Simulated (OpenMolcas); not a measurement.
# C7H9N (SMILES Cc1ccncc1C), step by step

Aim: a single-point energy (HF/ANO-XS-MB), then a single-point energy (CASSCF(6,6)/ANO-XS-VDZP), then a single-point energy (CASPT2(6,6)/ANO-XS-VDZP) of C7H9N. 

Program for the calculation: OpenMolcas 26.06.

### 1 The molecule

The species is C7H9N (17 atoms), meant as a singlet with charge 0. SMILES: `Cc1ccncc1C`. The coordinates come from a GFN2-xTB relaxation.

Some bond lengths: C1–C2 1.496 Å, C2–C3 1.389 Å, C3–C4 1.385 Å, C4–N5 1.321 Å, N5–C6 1.321 Å, C2–C7 1.399 Å, C6–C7 1.390 Å, C7–C8 1.496 Å, C1–H9 1.090 Å, C1–H10 1.087 Å, C1–H11 1.089 Å, C3–H12 1.080 Å, C4–H13 1.082 Å, C6–H14 1.083 Å, C8–H15 1.087 Å, C8–H16 1.090 Å. Some angles: C1–C2–C3 121.1°, C1–C2–C7 121.0°, C3–C2–C7 117.9°, C2–C3–C4 119.3°, C3–C4–N5 123.1°, C4–N5–C6 117.7°, N5–C6–C7 124.4°, C2–C7–C6 117.6°, C2–C7–C8 121.5°, C6–C7–C8 121.0°.

### 2 A single-point energy at HF/ANO-XS-MB (DKH2) (run 1)

Input file geom.xyz:

```xyz
17

C      0.796230    -1.773760     0.140800
C      0.547840    -0.323350    -0.127280
C      1.528980     0.479230    -0.695710
C      1.259850     1.817770    -0.926520
N      0.102170     2.382630    -0.631810
C     -0.831990     1.621700    -0.089720
C     -0.679280     0.269110     0.189960
C     -1.791130    -0.519660     0.805110
H      0.727860    -1.978830     1.209210
H      1.783090    -2.067980    -0.207200
H      0.049500    -2.387550    -0.361550
H      2.491350     0.063870    -0.956230
H      2.000890     2.471080    -1.368280
H     -1.764880     2.124360     0.135770
H     -2.645000     0.119990     1.012800
H     -2.110010    -1.317430     0.133920
H     -1.465470    -0.981190     1.736730
```

Input file step1.input:

```
* C7H9N Hartree-Fock
&GATEWAY
Coord=geom.xyz
Basis=ANO-XS-MB
Group=NoSym
&SEWARD
Relativistic=R02E00
&SCF
PrOrbitals=1 1
```

Run with:

```sh
$ export MOLCAS_MEM=1860
$ pymolcas step1.input > step1.log
```

The program printed:

```text
--- Start Module: gateway ---
[...]
--- Stop Module: gateway /rc=_RC_ALL_IS_WELL_ ---
--- Start Module: seward ---
[...]
      Basis functions           49
--- Stop Module: seward /rc=_RC_ALL_IS_WELL_ ---
[...]
--- Start Module: scf ---
[...]
       Convergence after  12 Iterations
[...]
::    Total SCF energy                               -324.0733042075
[...]
      Total spin, S                                     0.0000000000
[...]
      Total electronic charge=   58.000000
      Total            charge=   -0.000000
[...]
      Dipole Moment (debye):
      Origin of the operator (angstrom)=    0.0977    0.4505   -0.1489
                   X= -3.6010E-02               Y= -1.8921E+00               Z=  4.8392E-01           Total=  1.9533E+00
      Quadrupole Moment (debye*angstrom):
[...]
--- Stop Module: scf /rc=_RC_ALL_IS_WELL_ ---
[...]
```

Wall time 3.9 s (1 thread of AMD EPYC 7R43 (Zen 3), shared host); peak memory 0.38 GiB.

### 3 The energy at CASSCF(6,6)/ANO-XS-VDZP (DKH2, RICD fitting) (run 2)

geom.xyz is that of step 2.

Input file step2.input:

```
>>> EXPORT MOLCAS_PRINT=2
&GATEWAY
Coord=geom.xyz
Basis=ANO-XS-MB
Group=NoSym
&SEWARD
Relativistic=R02E00
&RASSCF
FileOrb=$CurrDir/step1.ScfOrb
Spin=1
Nactel=6 0 0
Inactive=26
Ras2=6
OrbListing=Nothing
>>> COPY $Project.RunFile RUNFIL1
>>> COPY $Project.RasOrb INPORB
&GATEWAY
Coord=geom.xyz
Basis=ANO-XS-VDZP
Group=NoSym
RICD
&SEWARD
Relativistic=R02E00
>>> COPY $Project.RunFile RUNFIL2
&EXPBAS
&RASSCF
FileOrb=$Project.ExpOrb
Spin=1
Nactel=6 0 0
Inactive=26
Ras2=6
OrbListing=Nothing
```

Run with:

```sh
$ export MOLCAS_MEM=1860
$ pymolcas step2.input > step2.log
```

The program printed:

```text
--- Start Module: gateway ---
[...]
      Basis functions           49
[...]
      Number of active orbitals                  6
[...]
      Spin quantum number                      0.0
[...]
      Active orbitals                            6
[...]
      Number of CSFs                           175
[...]
      Number of root(s) required                 1
[...]
      Convergence after 22 iterations
[...]
      printout of CI-coefficients larger than  0.05 for root  1
      energy=    -324.154095
      conf/sym  111111     Coeff  Weight
             1  222000  -0.93476 0.87377
            11  220200   0.15505 0.02404
            18  2udud0   0.12178 0.01483
            26  u2du0d   0.10836 0.01174
            31  202020   0.16217 0.02630
            39  ud20ud   0.11869 0.01409
[...]
      Natural orbitals and occupation numbers for root  1
      sym 1:   1.958235   1.885562   1.894485   0.106966   0.113863   0.040889
      ************************************************************************************************************************
      *                                                    Final results                                                     *
[...]
::    RASSCF root number  1 Total energy:   -324.15409528
[...]
      Basis functions          157
[...]
      Convergence after 13 iterations
[...]
      Natural orbitals and occupation numbers for root  1
      sym 1:   1.961446   1.902093   1.907156   0.093262   0.099862   0.036181
      ************************************************************************************************************************
      *                                                    Final results                                                     *
[...]
::    RASSCF root number  1 Total energy:   -324.98350273
[...]
      Total electronic charge=   58.000000
      Total            charge=   -0.000000
[...]
```

Run time: 30 s. Hardware: 1 thread of AMD EPYC 7R43 (Zen 3), shared host; peak memory 0.38 GiB.

### 4 A single-point energy at CASPT2(6,6)/ANO-XS-VDZP (DKH2, RICD fitting, ipea shift 0.25 Eh, pt2 variant SS) (run 3)

geom.xyz is that of step 3.

Input file step3.inp:

```
&GATEWAY
  Coord=geom.xyz
  Basis=ANO-XS-VDZP
  Group=NoSym
  RICD

&SEWARD
  Relativistic=R02E00

&RASSCF
  FileOrb=$CurrDir/step2.RasOrb
  Spin=1
  Nactel=6 0 0
  Inactive=26
  Ras2=6
  OrbListing=Nothing

&CASPT2
  Imaginary=0.2
```

Run with:

```sh
$ export MOLCAS_MEM=1860
$ pymolcas step3.inp > step3.log
```

The program printed:

```text
--- Start Module: gateway ---
[...]
--- Stop Module: gateway /rc=_RC_ALL_IS_WELL_ ---
[...]
      Basis functions          157
[...]
      Number of active orbitals                  6
[...]
      Spin quantum number                      0.0
[...]
      Active orbitals                            6
[...]
      Number of CSFs                           175
[...]
      Number of root(s) required                 1
[...]
      Convergence after  4 iterations
[...]
      printout of CI-coefficients larger than  0.05 for root  1
      energy=    -324.983503
      conf/sym  111111     Coeff  Weight
             1  222000  -0.94292 0.88910
            11  220200   0.13925 0.01939
            18  2udud0   0.10133 0.01027
            26  u2du0d   0.10239 0.01048
            31  202020   0.14635 0.02142
            39  ud20ud   0.10939 0.01197
[...]
      Natural orbitals and occupation numbers for root  1
      sym 1:   1.961447   1.902094   1.907156   0.093262   0.099861   0.036181
      ************************************************************************************************************************
      *                                                    Final results                                                     *
[...]
::    RASSCF root number  1 Total energy:   -324.98350273
[...]
      Total electronic charge=   58.000000
      Total            charge=   -0.000000
[...]
      Dipole Moment (debye):
      Origin of the operator (angstrom)=    0.0977    0.4505   -0.1489
                   X=  1.7296E-01               Y= -2.4855E+00               Z=  5.5451E-01           Total=  2.5524E+00
      Quadrupole Moment (debye*angstrom):
[...]
      E2 (Variational):          -1.0145956004
      Total energy:            -325.9980983316
[...]
      Reference weight:           0.74836
[...]
::    CASPT2 Root  1     Total energy:   -325.99809833
[...]
```

Wall time 25 s (1 thread of AMD EPYC 7R43 (Zen 3), shared host); peak memory 0.23 GiB.

### 5 Outcome

| quantity | value |
| --- | --- |
| run 1, HF/ANO-XS-MB: total energy | -324.07330 Eh |
| run 1, HF/ANO-XS-MB: dipole moment | 1.95 D |
| run 1, HF/ANO-XS-MB: HOMO energy | -11.97 eV |
| run 1, HF/ANO-XS-MB: LUMO energy | 1.51 eV |
| run 1, HF/ANO-XS-MB: HOMO–LUMO gap | 13.47 eV |
| run 2, CASSCF(6,6)/ANO-XS-VDZP: total energy | -324.98350 Eh |
| run 2, CASSCF(6,6)/ANO-XS-VDZP: dipole moment (CASSCF density) | 2.55 D |
| run 3, CASPT2(6,6)/ANO-XS-VDZP: total energy | -325.99810 Eh |
| run 3, CASPT2(6,6)/ANO-XS-VDZP: dipole moment (CASSCF density) | 2.55 D |

Mulliken charges (run 2, CASSCF(6,6)/ANO-XS-VDZP) run from -0.52 on C1 to +0.18 on H15; they depend strongly on the basis. Mulliken charges (run 3, CASPT2(6,6)/ANO-XS-VDZP) of the CASSCF density run from -0.52 on C1 to +0.18 on H15; they depend strongly on the basis.
